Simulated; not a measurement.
# Si3B2: a trial structure relaxed

Where does Si3B2 go from the start given, Th3Ga2 type (P4/mbm, No. 127)?

Method: DFT PBE, scalar-relativistic, plane waves, PAW.

### Step 1. Starting point

Symmetry: P4/mbm, No. 127, tetragonal system. Conventional cell: a = 6.159 Å, b = 6.159 Å, c = 3.252 Å, α = 90.00°, β = 90.00°, γ = 90.00°. Si (site symmetry 4/m) has 4 B at 2.47 Å and 8 Si at 2.79 Å as nearest neighbours. Around Si (site symmetry m2m) lie 6 B at 2.42 to 2.46 Å. B (site symmetry m2m) is surrounded by 1 B at 2.04 Å.

Structure file:

```cif
data_structure
_symmetry_space_group_name_H-M 'P4/mbm'
_symmetry_Int_Tables_number 127
_cell_length_a 6.1593
_cell_length_b 6.1593
_cell_length_c 3.2521
_cell_angle_alpha 90.000
_cell_angle_beta 90.000
_cell_angle_gamma 90.000
_cell_volume 123.37
loop_
_atom_site_label
_atom_site_type_symbol
_atom_site_symmetry_multiplicity
_atom_site_Wyckoff_symbol
_atom_site_fract_x
_atom_site_fract_y
_atom_site_fract_z
_atom_site_occupancy
Si1 Si 2 a 0.00000 0.00000 0.00000 1
Si2 Si 4 h 0.17680 0.67680 0.50000 1
B1 B 4 g 0.38270 0.88270 0.00000 1
```

This is candidate A: Th3Ga2 type (P4/mbm, No. 127).

### Step 2. A first look at the start (candidate A)

The input, input.yaml:

```yaml
crystal:
  lattice:
    - [6.1592719318, 0.0, 0.0]
    - [0.0, 6.1592719318, 0.0]
    - [0.0, 0.0, 3.25209558]
  atoms:
    - { symbol: Si, position: [0.0, 0.0, 0.0] }
    - { symbol: Si, position: [0.5, 0.5, 0.0] }
    - { symbol: Si, position: [0.1768, 0.6768, 0.5] }
    - { symbol: Si, position: [0.3232, 0.1768, 0.5] }
    - { symbol: Si, position: [0.8232, 0.3232, 0.5] }
    - { symbol: Si, position: [0.6768, 0.8232, 0.5] }
    - { symbol: B, position: [0.3827, 0.8827, 0.0] }
    - { symbol: B, position: [0.1173, 0.3827, 0.0] }
    - { symbol: B, position: [0.6173, 0.1173, 0.0] }
    - { symbol: B, position: [0.8827, 0.6173, 0.0] }
basis:
  ecutwfc: 420
kpoints:
  mp_grid: { grid: [4, 4, 6] }
hamiltonian:
  xc: pbe
scf:
  occupations: { method: gaussian, width: 0.1 }
  lower_state_search: "off"
output:
  forces: true
  stress: true
  eigenvalues: true
```

Command:

```sh
$ dft run input.yaml --threads 1 --pin off --max-ram 2560MiB --backend cpu --events-out ev --progress --plain --runs-dir out
```

Standard output, shortened:

```text
Warning: RAYON_NUM_THREADS=1 ignored (pool sized by the plan → 1); use --threads N
[...]
Pseudopotentials: kind: paw
Pseudopotential: Si, paw, valence charge 4, recommended cutoff 420 eV (normal), Si.paw
Pseudopotential: B, paw, valence charge 3, recommended cutoff 420 eV (normal), B.paw
Functional definition: PBE
[...]
Crystal: 10 atoms, lattice volume = 123.374 Å³
Basis set: ecut = 420 eV, 2423 PW (Γ), exchange–correlation on 90×90×48 points (8 copies of the dense FFT grid, shifted against one another)
Bands: 28, of which v1, the nominal top of the filled ones, is band 18 counted from 1 (17 counted from 0)
Symmetry: 16 space group operations
Space group: P4/mbm (ITA 127), of the structure as read, at distance tolerance 5.0e-5 Å
[...]
Fermi energy:    9.780504 eV
[...]
--- Forces (eV/Å), atoms counted from 1 ---
  atom   1  Si    -0.00000000     0.00000000     0.00000000
  atom   2  Si     0.00000000     0.00000000    -0.00000000
  atom   3  Si    -0.05274659    -0.05274659    -0.00000000
  atom   4  Si     0.05274659    -0.05274659     0.00000000
  atom   5  Si     0.05274659     0.05274659     0.00000000
  atom   6  Si    -0.05274659     0.05274659    -0.00000000
  atom   7  B      0.66036832     0.66036832     0.00000000
  atom   8  B     -0.66036832     0.66036832     0.00000000
[...]
--- Stress (GPa, compression-positive) ---
      -15.649236      -0.000000       0.000000
       -0.000000     -15.649236       0.000000
        0.000000       0.000000     -15.301708
  P = ⅓ Tr σ = -15.5334 GPa (-155.334 kbar)
--- Band table (eV; the first three rows and the last of 24) ---
[... band rows left out ...]
[...]
```

It took 4.6 s on 1 thread of Arm Neoverse V2, shared host; peak memory 0.36 GiB.

The probe gives pressure -15.5 GPa, largest force 0.93 eV/Å, gap on this mesh none (metal). Stress or forces are large, so a loose relaxation on a coarse mesh comes first.

(Continued in part 2 of 4.)
